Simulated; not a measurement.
# PbOS: the cell at several levels of theory, part 2 of 4

The system is a free-standing Janus 2H monolayer of PbOS, a generated structure that needn't be the ground state.

Plane waves.

## Step 3: Relaxation with r2SCAN

The cell of step 2 is the starting point.

Input file input.yaml:

```yaml
crystal:
  lattice:
    - [3.5190072206, 0.0, 0.0]
    - [-1.7595036103, 3.0475496491, 0.0]
    - [0.0, 0.0, 29.7806836792]
  atoms:
    - { symbol: Pb, position: [0.3333333333, 0.6666666667, 0.3100327428] }
    - { symbol: O, position: [0.6666666667, 0.3333333333, 0.3476625932] }
    - { symbol: S, position: [0.6666666667, 0.3333333333, 0.2489326075] }
  periodic: [true, true, false]
kpoints:
  mp_grid: { grid: [12, 12, 1] }
hamiltonian:
  xc: r2scan
scf:
  occupations: { method: fermi_dirac, width: 0.02 }
relax:
  f_tol: 0.005
  cell: {}
```

Run with:

```bash
$ dft run input.yaml --threads 4 --pin off --max-ram 5529MiB --backend cpu --events-out ev --progress --plain --runs-dir out
```

Output:

```text
Warning: RAYON_NUM_THREADS=4 ignored (pool sized by the plan → 4); use --threads N
Engine: dft, aarch64-unknown-linux-gnu
Pseudopotentials: kind: paw
Pseudopotential: Pb, paw, valence charge 14, recommended cutoff 500 eV (meta_gga), Pb.paw
Pseudopotential: O, paw, valence charge 6, recommended cutoff 500 eV (meta_gga), O.paw
Pseudopotential: S, paw, valence charge 6, recommended cutoff 500 eV (meta_gga), S.paw
Functional definition: r2SCAN
  parameter k0 = 0.174
  parameter k1 = 0.065
  parameter a1 = 4.9479
  exchange = r2scan_x(k0 = k0, k1 = k1, a1 = a1)
  correlation = r2scan_c
Crystal: 3 atoms, lattice volume = 319.378 Å³
Basis set: ecut = 500 eV, 8065 PW (Γ), exchange–correlation on 108×108×900 points (64 copies of the dense FFT grid, shifted against one another)
Bands: 17, of which v1, the nominal top of the filled ones, is band 13 counted from 1 (12 counted from 0)
Symmetry: 6 space group operations
Space group: P3m1 (ITA 156), of the structure as read, at distance tolerance 6.8e-5 Å
k-points: 19 of 144 (time reversal used)
Non-local potential: Pb, projectors of the file, l = 0: 2, l = 1: 2, l = 2: 2, l = 3: 2
Non-local potential: O, projectors of the file, l = 0: 2, l = 1: 2, l = 2: 1
Non-local potential: S, projectors of the file, l = 0: 2, l = 1: 2, l = 2: 2
PAW form: soft (Blöchl's): semilocal exchange-correlation on the pseudo side does not see the compensation charge
PAW frozen core: Pb, regenerated for the run's functional (the file was generated under x = pbe(κ = 0.804, μ = 0.2195149727645171), c = pbe(β = 0.06672455060314922))
PAW frozen core: O, regenerated for the run's functional (the file was generated under x = pbe(κ = 0.804, μ = 0.2195149727645171), c = pbe(β = 0.06672455060314922))
PAW frozen core: S, regenerated for the run's functional (the file was generated under x = pbe(κ = 0.804, μ = 0.2195149727645171), c = pbe(β = 0.06672455060314922))
PAW one-centre angular grid: Pb, 590 points (default); XC on 160 Gauss nodes
PAW one-centre angular grid: O, 302 points (default); XC on 160 Gauss nodes
PAW one-centre angular grid: S, 302 points (default); XC on 160 Gauss nodes
Initial density: superposition of atomic densities (neutral atoms: chi_scale 0, normalization atom), corrected by the library's trained network
Initial wavefunctions: pseudopotential atomic-orbital guess
Functional: x = r2scan, c = r2scan; τ floored in thin density (d = 2e-4 eV/Å³)
SCF iter   1: F=—  HF=-13392.728996 eV  |F-HF|=—  |Δ(HF+E_count)|=         —  Δρ=5.43e-3  dr2=8.01e-2  dr2_τ=4.21e-2  ethr=1.77e-3  ⟨swp⟩=16.1  Hψ=3494  notcnv=0
preconditioner: auto → LDOS  [insulator: Δε(μ)=0.097 eV  Ē_g=15.159 eV  σ=0.020 eV  W_gap=0.77  n_scr=16 (ndim 8)  ℏωp=10.6 eV  f_vac=0.784  D(μ)=0.80/eV (n_scr^D=6)  ε∞_Penn≈1.5  β→1.0]
SCF iter   2: F=—  HF=-13392.792578 eV  |F-HF|=—  |Δ(HF+E_count)|=   6.36e-2  Δρ=8.56e-3  dr2=5.95e-1  dr2_τ=2.03e-2  ethr=3.08e-4  ⟨swp⟩=4.2  Hψ=1007  notcnv=0  recentre
SCF iter   3: F=—  HF=-13392.744946 eV  |F-HF|=—  |Δ(HF+E_count)|=   4.76e-2  Δρ=2.27e-3  dr2=1.74e-2  dr2_τ=5.61e-4  ethr=3.08e-4  ⟨swp⟩=4.2  Hψ=884  notcnv=0
SCF iter   4: F=—  HF=-13392.743212 eV  |F-HF|=—  |Δ(HF+E_count)|=   1.73e-3  Δρ=1.01e-3  dr2=5.27e-3  dr2_τ=3.34e-4  ethr=6.70e-5  ⟨swp⟩=4.8  Hψ=936  notcnv=0
SCF iter   5: F=—  HF=-13392.742001 eV  |F-HF|=—  |Δ(HF+E_count)|=   1.21e-3  Δρ=1.62e-4  dr2=2.16e-4  dr2_τ=3.88e-6  ethr=2.03e-5  ⟨swp⟩=3.7  Hψ=792  notcnv=0
SCF iter   6: F=—  HF=-13392.742040 eV  |F-HF|=—  |Δ(HF+E_count)|=   3.83e-5  Δρ=5.52e-5  dr2=7.92e-6  dr2_τ=4.59e-7  ethr=8.33e-7  ⟨swp⟩=3.2  Hψ=688  notcnv=0
SCF iter   7: F=—  HF=-13392.742045 eV  |F-HF|=—  |Δ(HF+E_count)|=   5.15e-6  Δρ=1.87e-5  dr2=2.17e-6  dr2_τ=1.07e-7  ethr=3.05e-8  ⟨swp⟩=3.4  Hψ=756  notcnv=0
SCF iter   8: F=—  HF=-13392.742045 eV  |F-HF|=—  |Δ(HF+E_count)|=   1.39e-8  Δρ=6.92e-6  dr2=1.54e-7  dr2_τ=8.61e-9  ethr=8.35e-9  ⟨swp⟩=2.6  Hψ=655  notcnv=0
SCF iter   9: F=-13392.742045 eV  HF=-13392.742045 eV  |F-HF|=5.73e-9  |Δ(HF+E_count)|=   3.51e-8  Δρ=1.69e-6  dr2=9.10e-9  dr2_τ=3.99e-10  ethr=3.85e-10  ⟨swp⟩=7.2  Hψ=1586  notcnv=0
SCF 1 converged in 9 iterations: F = -13392.742045 eV  dr2 = 9.10e-9
relax step   1: F+E_penalty+E_count = -13392.74204498 eV  Δ(F+E_penalty+E_count) = +0.000e0 eV  max|allowed force component| = 3.609e-1 eV/Å  Δτ_max = 0.0000 Å  P = -1.553 N/m  Ω = 319.378 Å³  fix = [c, alpha, beta]  reactions: c +0.000 N/m  (9 SCF iters, dr2 threshold 1.00e-7 eV, accepted)
Crystal: 3 atoms, lattice volume = 315.319 Å³
Basis set: ecut = 500 eV, 8029 PW (Γ), exchange–correlation on 108×108×900 points (64 copies of the dense FFT grid, shifted against one another)
Initial density: handed on by an earlier stage of this run
Initial wavefunctions: those handed on with the density
iter 1 solved again at ethr=1.88e-4 eV; its pass at ethr=3.10e-3 eV (dr2=4.88e-2 eV) is discarded
SCF iter   1: F=—  HF=-13392.676245 eV  |F-HF|=—  |Δ(HF+E_count)|=         —  Δρ=4.75e-3  dr2=5.02e-2  dr2_τ=1.70e-1  ethr=1.88e-4  ⟨swp⟩=2.4  Hψ=3066  notcnv=0
preconditioner: auto → LDOS  [insulator: Δε(μ)=0.074 eV  Ē_g=15.379 eV  σ=0.020 eV  W_gap=0.69  n_scr=16 (ndim 8)  ℏωp=10.7 eV  f_vac=0.789  D(μ)=1.04/eV (n_scr^D=6)  ε∞_Penn≈1.5  β→1.0]
SCF iter   2: F=—  HF=-13392.763011 eV  |F-HF|=—  |Δ(HF+E_count)|=   8.68e-2  Δρ=6.18e-3  dr2=2.13e-1  dr2_τ=1.17e-2  ethr=1.88e-4  ⟨swp⟩=3.8  Hψ=760  notcnv=0  recentre
SCF iter   3: F=—  HF=-13392.738717 eV  |F-HF|=—  |Δ(HF+E_count)|=   2.43e-2  Δρ=1.81e-3  dr2=6.75e-3  dr2_τ=3.78e-4  ethr=1.88e-4  ⟨swp⟩=3.6  Hψ=912  notcnv=0
SCF iter   4: F=—  HF=-13392.738601 eV  |F-HF|=—  |Δ(HF+E_count)|=   1.16e-4  Δρ=3.03e-4  dr2=3.64e-4  dr2_τ=2.84e-5  ethr=2.60e-5  ⟨swp⟩=3.1  Hψ=728  notcnv=0
SCF iter   5: F=—  HF=-13392.738547 eV  |F-HF|=—  |Δ(HF+E_count)|=   5.47e-5  Δρ=8.73e-5  dr2=1.72e-5  dr2_τ=1.15e-6  ethr=1.40e-6  ⟨swp⟩=3.7  Hψ=807  notcnv=0
SCF iter   6: F=—  HF=-13392.738539 eV  |F-HF|=—  |Δ(HF+E_count)|=   8.12e-6  Δρ=3.51e-5  dr2=4.34e-6  dr2_τ=1.77e-7  ethr=6.60e-8  ⟨swp⟩=3.4  Hψ=736  notcnv=0
SCF iter   7: F=-13392.738540 eV  HF=-13392.738540 eV  |F-HF|=6.89e-8  |Δ(HF+E_count)|=   8.03e-7  Δρ=5.61e-6  dr2=1.00e-7  dr2_τ=8.74e-9  ethr=1.15e-9  ⟨swp⟩=6.3  Hψ=2027  notcnv=0
SCF 2 converged in 7 iterations: F = -13392.738540 eV  dr2 = 1.00e-7
relax step   2: F+E_penalty+E_count = -13392.73853959 eV  Δ(F+E_penalty+E_count) = +3.505e-3 eV  max|allowed force component| = 6.042e-1 eV/Å  Δτ_max = 0.0667 Å  P = -0.081 N/m  Ω = 315.319 Å³  energy of the carried Pulay correction = +1.420e-4 eV  fix = [c, alpha, beta]  (7 SCF iters, dr2 threshold 3.00e-7 eV, rejected (line search))
Crystal: 3 atoms, lattice volume = 314.160 Å³
Basis set: ecut = 500 eV, 8017 PW (Γ), exchange–correlation on 108×108×900 points (64 copies of the dense FFT grid, shifted against one another)
iter 1 solved again at ethr=6.04e-5 eV; its pass at ethr=3.10e-3 eV (dr2=1.57e-2 eV) is discarded
SCF iter   1: F=—  HF=-13392.782064 eV  |F-HF|=—  |Δ(HF+E_count)|=         —  Δρ=2.80e-3  dr2=1.53e-2  dr2_τ=7.18e-2  ethr=6.04e-5  ⟨swp⟩=3.0  Hψ=2956  notcnv=0
preconditioner: auto → LDOS  [insulator: Δε(μ)=0.100 eV  Ē_g=15.280 eV  σ=0.020 eV  W_gap=0.78  n_scr=16 (ndim 8)  ℏωp=10.7 eV  f_vac=0.786  D(μ)=0.77/eV (n_scr^D=6)  ε∞_Penn≈1.5  β→1.0]
SCF iter   2: F=—  HF=-13392.770060 eV  |F-HF|=—  |Δ(HF+E_count)|=   1.20e-2  Δρ=3.66e-3  dr2=9.11e-2  dr2_τ=3.83e-3  ethr=5.88e-5  ⟨swp⟩=4.2  Hψ=783  notcnv=0  recentre
SCF iter   3: F=—  HF=-13392.760875 eV  |F-HF|=—  |Δ(HF+E_count)|=   9.18e-3  Δρ=1.60e-3  dr2=1.02e-2  dr2_τ=3.30e-4  ethr=5.88e-5  ⟨swp⟩=3.9  Hψ=916  notcnv=0
SCF iter   4: F=—  HF=-13392.760486 eV  |F-HF|=—  |Δ(HF+E_count)|=   3.89e-4  Δρ=2.43e-4  dr2=1.22e-4  dr2_τ=7.84e-6  ethr=3.94e-5  ⟨swp⟩=3.0  Hψ=517  notcnv=0
SCF iter   5: F=—  HF=-13392.760560 eV  |F-HF|=—  |Δ(HF+E_count)|=   7.38e-5  Δρ=1.08e-4  dr2=3.49e-5  dr2_τ=2.72e-6  ethr=4.70e-7  ⟨swp⟩=3.3  Hψ=851  notcnv=0
SCF iter   6: F=—  HF=-13392.760550 eV  |F-HF|=—  |Δ(HF+E_count)|=   9.68e-6  Δρ=2.31e-5  dr2=1.39e-6  dr2_τ=2.23e-7  ethr=1.34e-7  ⟨swp⟩=3.3  Hψ=662  notcnv=0
SCF iter   7: F=—  HF=-13392.760548 eV  |F-HF|=—  |Δ(HF+E_count)|=   2.18e-6  Δρ=6.92e-6  dr2=2.72e-7  dr2_τ=1.08e-8  ethr=5.36e-9  ⟨swp⟩=3.3  Hψ=696  notcnv=0
SCF iter   8: F=—  HF=-13392.760548 eV  |F-HF|=—  |Δ(HF+E_count)|=   2.75e-8  Δρ=2.85e-6  dr2=1.14e-8  dr2_τ=8.10e-10  ethr=1.05e-9  ⟨swp⟩=2.9  Hψ=568  notcnv=0
SCF iter   9: F=—  HF=-13392.760548 eV  |F-HF|=—  |Δ(HF+E_count)|=   2.26e-8  Δρ=6.24e-7  dr2=1.21e-9  dr2_τ=7.73e-11  ethr=4.38e-11  ⟨swp⟩=3.2  Hψ=713  notcnv=0
SCF iter  10: F=—  HF=-13392.760548 eV  |F-HF|=—  |Δ(HF+E_count)|=   1.07e-9  Δρ=2.45e-7  dr2=2.09e-10  dr2_τ=2.04e-11  ethr=4.64e-12  ⟨swp⟩=3.1  Hψ=767  notcnv=0
SCF iter  11: F=—  HF=-13392.760548 eV  |F-HF|=—  |Δ(HF+E_count)|=  4.55e-11  Δρ=8.68e-8  dr2=3.00e-11  dr2_τ=1.72e-12  ethr=1.00e-12  ⟨swp⟩=2.6  Hψ=607  notcnv=0
SCF iter  12: F=-13392.760548 eV  HF=-13392.760548 eV  |F-HF|=3.64e-12  |Δ(HF+E_count)|=  6.73e-11  Δρ=9.75e-9  dr2=4.17e-13  dr2_τ=2.33e-14  ethr=1.00e-12  ⟨swp⟩=9.6  Hψ=2155  notcnv=0
SCF 3 converged in 12 iterations: F = -13392.760548 eV  dr2 = 4.17e-13
relax step   3: F+E_penalty+E_count = -13392.76054798 eV  Δ(F+E_penalty+E_count) = -1.850e-2 eV  max|allowed force component| = 4.448e-2 eV/Å  Δτ_max = 0.0211 Å  P = -0.362 N/m  Ω = 314.160 Å³  energy of the carried Pulay correction = +1.829e-4 eV  fix = [c, alpha, beta]  reactions: c -0.000 N/m  (12 SCF iters, accepted)
Crystal: 3 atoms, lattice volume = 312.292 Å³
Basis set: ecut = 500 eV, 7933 PW (Γ), exchange–correlation on 108×108×900 points (64 copies of the dense FFT grid, shifted against one another)
iter 1 solved again at ethr=1.04e-6 eV; its pass at ethr=3.10e-3 eV (dr2=2.71e-4 eV) is discarded
SCF iter   1: F=—  HF=-13392.760208 eV  |F-HF|=—  |Δ(HF+E_count)|=         —  Δρ=2.75e-4  dr2=2.40e-4  dr2_τ=6.15e-4  ethr=1.04e-6  ⟨swp⟩=4.6  Hψ=3259  notcnv=0
preconditioner: auto → LDOS  [insulator: Δε(μ)=0.115 eV  Ē_g=15.326 eV  σ=0.020 eV  W_gap=0.81  n_scr=16 (ndim 8)  ℏωp=10.7 eV  f_vac=0.786  D(μ)=0.69/eV (n_scr^D=4)  ε∞_Penn≈1.5  β→1.0]
SCF iter   2: F=—  HF=-13392.761460 eV  |F-HF|=—  |Δ(HF+E_count)|=   1.25e-3  Δρ=4.97e-4  dr2=1.40e-3  dr2_τ=6.54e-5  ethr=9.25e-7  ⟨swp⟩=3.1  Hψ=724  notcnv=0  recentre
SCF iter   3: F=—  HF=-13392.761329 eV  |F-HF|=—  |Δ(HF+E_count)|=   1.31e-4  Δρ=2.12e-4  dr2=2.66e-4  dr2_τ=7.31e-6  ethr=9.25e-7  ⟨swp⟩=3.1  Hψ=790  notcnv=0
SCF iter   4: F=—  HF=-13392.761301 eV  |F-HF|=—  |Δ(HF+E_count)|=   2.80e-5  Δρ=3.79e-5  dr2=5.09e-6  dr2_τ=4.47e-7  ethr=9.25e-7  ⟨swp⟩=2.5  Hψ=489  notcnv=0
SCF iter   5: F=—  HF=-13392.761294 eV  |F-HF|=—  |Δ(HF+E_count)|=   6.84e-6  Δρ=1.23e-5  dr2=4.05e-7  dr2_τ=3.26e-8  ethr=1.96e-8  ⟨swp⟩=3.3  Hψ=739  notcnv=0
SCF iter   6: F=-13392.761294 eV  HF=-13392.761294 eV  |F-HF|=1.13e-8  |Δ(HF+E_count)|=   6.59e-8  Δρ=2.48e-6  dr2=1.55e-8  dr2_τ=1.48e-9  ethr=7.53e-10  ⟨swp⟩=7.4  Hψ=1617  notcnv=0
SCF 4 converged in 6 iterations: F = -13392.761294 eV  dr2 = 1.55e-8
relax step   4: F+E_penalty+E_count = -13392.76129416 eV  Δ(F+E_penalty+E_count) = -7.462e-4 eV  max|allowed force component| = 1.243e-3 eV/Å  Δτ_max = 0.0011 Å  P = +0.036 N/m  Ω = 312.292 Å³  energy of the carried Pulay correction = +2.490e-4 eV  fix = [c, alpha, beta]  reactions: c +0.000 N/m  (6 SCF iters, dr2 threshold 1.96e-7 eV, accepted)
Initial wavefunctions: pseudopotential atomic-orbital guess (no wavefunctions were taken with the density)
iter 1 solved again at ethr=9.56e-7 eV; its pass at ethr=3.10e-3 eV (dr2=2.48e-4 eV) is discarded
SCF iter   1: F=—  HF=-13392.761040 eV  |F-HF|=—  |Δ(HF+E_count)|=         —  Δρ=1.85e-5  dr2=1.11e-7  dr2_τ=4.37e-7  ethr=9.56e-7  ⟨swp⟩=5.3  Hψ=5038  notcnv=0
eigensolver tolerance schedule: the retry pair's looser diagonalisation over-reported the residual by 2247.14 of it (diagonalisation noise at 2.26 of the residual, at the tolerance the schedule requests for it); recorded, not acted on — ethr = c·dr2/N_el stays at c = 1.0e-1
preconditioner: auto → LDOS  [insulator: Δε(μ)=0.116 eV  Ē_g=15.322 eV  σ=0.020 eV  W_gap=0.81  n_scr=16 (ndim 8)  ℏωp=10.7 eV  f_vac=0.786  D(μ)=0.68/eV (n_scr^D=4)  ε∞_Penn≈1.5  β→1.0]
SCF iter   2: F=—  HF=-13392.761034 eV  |F-HF|=—  |Δ(HF+E_count)|=   5.73e-6  Δρ=5.98e-6  dr2=1.99e-7  dr2_τ=8.21e-9  ethr=4.25e-10  ⟨swp⟩=5.7  Hψ=1168  notcnv=0
SCF iter   3: F=—  HF=-13392.761034 eV  |F-HF|=—  |Δ(HF+E_count)|=   4.85e-8  Δρ=9.16e-6  dr2=7.90e-7  dr2_τ=2.50e-8  ethr=4.25e-10  ⟨swp⟩=2.7  Hψ=603  notcnv=0  recentre
SCF iter   4: F=—  HF=-13392.761034 eV  |F-HF|=—  |Δ(HF+E_count)|=   6.94e-8  Δρ=6.85e-7  dr2=3.75e-9  dr2_τ=1.63e-10  ethr=4.25e-10  ⟨swp⟩=3.6  Hψ=662  notcnv=0
SCF iter   5: F=—  HF=-13392.761034 eV  |F-HF|=—  |Δ(HF+E_count)|=  8.37e-11  Δρ=2.42e-7  dr2=1.71e-10  dr2_τ=2.36e-11  ethr=1.44e-11  ⟨swp⟩=3.0  Hψ=683  notcnv=0
iter 6 met the thresholds in force, and the SCF goes on: an eigenvalue changes by 1.25 meV, over its tolerance of 1.01 meV (output.eigenvalues, Limitations)
SCF iter   6: F=-13392.761034 eV  HF=-13392.761034 eV  |F-HF|=1.47e-10  |Δ(HF+E_count)|=  8.00e-11  Δρ=6.68e-8  dr2=1.28e-11  dr2_τ=1.23e-12  ethr=1.00e-12  ⟨swp⟩=8.6  Hψ=2587  notcnv=0
SCF iter   7: F=-13392.761034 eV  HF=-13392.761034 eV  |F-HF|=3.82e-11  |Δ(HF+E_count)|=  9.82e-11  Δρ=1.71e-8  dr2=6.14e-13  dr2_τ=9.53e-14  ethr=1.00e-12  ⟨swp⟩=7.2  Hψ=1955  notcnv=0
SCF 5 converged in 7 iterations: F = -13392.761034 eV  dr2 = 6.14e-13
relax step   5: F+E_penalty+E_count = -13392.76103418 eV  Δ(F+E_penalty+E_count) = +2.600e-4 eV  max|allowed force component| = 1.279e-3 eV/Å  Δτ_max = 0.0000 Å  P = +0.038 N/m  Ω = 312.292 Å³  fix = [c, alpha, beta]  reactions: c +0.000 N/m  stress off target by 3.76e-2 N/m on what of the cell is left free  SCF on the basis re-selected at this cell (its energy is not comparable with the rows above)  (7 SCF iters)
basis re-selected at this cell: Δ(F+E_penalty+E_count) = +2.600e-4 eV, ΔP = +0.002 N/m vs the last step (what re-selecting the basis moved, of the pressure what is left beyond the Pulay correction that the steps carried, after the strain that the cell walked since its last selection, with what the two solves' SCF thresholds leave and, on support functions, any second-order correction that the steps lacked; it is no measure of the basis error at this ecutwfc). This SCF's stress stands 3.76e-2 N/m from its target on what of the cell is left free (relax.cell.stress_2d_tol is 5.00e-2 N/m) and its largest allowed force component is 1.28e-3 eV/Å (relax.f_tol is 5.00e-3 eV/Å): within both
SCF converged after 7 iterations
an eigenvalue changed by more than its tolerance at an iteration that met the thresholds in force, so the SCF went on 1 time: the last check found none over its tolerance
Free energy (F): -13392.761034 eV
Harris-Foulkes:  -13392.761034 eV  (|F-HF|=3.82e-11)
Internal energy: -13392.760094 eV  (E = F + TS)
E sigma→0 (E₀):  -13392.760564 eV
Entropy (-TS):   -0.000941 eV (-0.314 meV/atom)
Fermi energy:    -6.667636 eV
--- Per-component energies (eV) ---
  E_band       = -450.517587
  E_kinetic    = 569.081583
  E_local      = -37424.215123  (includes V_loc(G=0)·N_el)
  E_nonlocal   = 430.612655
  E_hartree    = 18344.247808
  E_xc         = -368.072987
  E_vxc        = -338.635531  (∫ρ·V_xc dr)
  E_paw        = -11210.929327  (= ΣΔE_a)
  E_vpaw       = -397.674268  (= ΣTr[D̂ρ^β])
  E_aug_tail   = 0.000989  (compensation charges beyond the density's cutoff)
  E_vtau       = 21.816494  (kinetic-family band-sum trace: ∫τ·v_τ [+ j·A + Jᵃ·Aᵃ] dr)
  E_ewald      = 16265.690515
  E_core_change = 0.823795  (= ΣΔE_core)
  E_smearing   = -0.000941  (= −TS)
  E_closure    = -0.000000  (closes the sum)
  Σ components = -13392.761034   (vs F -13392.761034, Δ=0.00e0)
--- Forces (eV/Å), atoms counted from 1 ---
  atom   1  Pb     0.00000000     0.00000000    -0.00082934
  atom   2  O      0.00000000     0.00000000     0.00128000
  atom   3  S     -0.00000000     0.00000000    -0.00044784
  max |Σ_I F_I| component: 2.82e-6 eV/Å
--- 2D stress c σ (N/m, compression-positive) ---
        0.037613       0.000000      -0.000000
        0.000000       0.037613       0.000000
       -0.000000       0.000000       0.000000
  P = ½ c Tr σ = 0.0376 N/m
--- Relaxed structure (4 steps of the walk, 3 accepted, 1 SCFs on fresh bases) ---
  F+E_penalty+E_count = -13392.76103418 eV   max|allowed force component| = 1.279e-3 eV/Å   (the final SCF, on the basis selected at the relaxed cell)
  cell:  # Å, volume = 312.2923 Å³
    - [3.4797493297031634, 0.0, 6.425926665084236e-130]
    - [-1.7398746648515817, 3.013551318324812, -2.136540411852864e-129]
    - [5.438138581802966e-129, -1.7738582116584418e-128, 29.7806836792]
  atoms:
    - { symbol: Pb, position: [0.33333333333333326, 0.6666666666666665, 0.3100114817041294] }
    - { symbol: O, position: [0.6666666666666665, 0.33333333333333326, 0.3469553806869963] }
    - { symbol: S, position: [0.6666666666666665, 0.33333333333333326, 0.2496610811088744] }
```

Run time: 38 s. Hardware: 4 threads of Arm Neoverse V1, shared host; peak memory 1.1 GiB.

Step by step:

| step | energy change (meV/atom) | largest force (eV/Å) | area (Å²/atom) |
| --- | --- | --- | --- |
| 1 | 0.0 | 0.3609 | 3.575 |
| 2* | 1.2 | 0.6042 | 3.529 |
| 3 | -6.2 | 0.0445 | 3.516 |
| 4 | -6.4 | 0.0012 | 3.495 |
| 5 | -6.3 | 0.0013 | 3.495 |

A star marks a trial step that the optimiser took back.

The table lists every geometry solved, with passes on a fresh basis, whose energies don't compare exactly with the rows above.

|  | before | after | change |
| --- | --- | --- | --- |
| a (Å) | 3.519 | 3.480 | -1.12 % |
| area (Å²/atom) | 3.575 | 3.495 | -2.22 % |
| shortest distance (Å) | 2.320 | 2.291 | -1.28 % |
| thickness (Å) | 2.940 | 2.897 | -0.043 Å |

(Continued in part 3 of 4.)
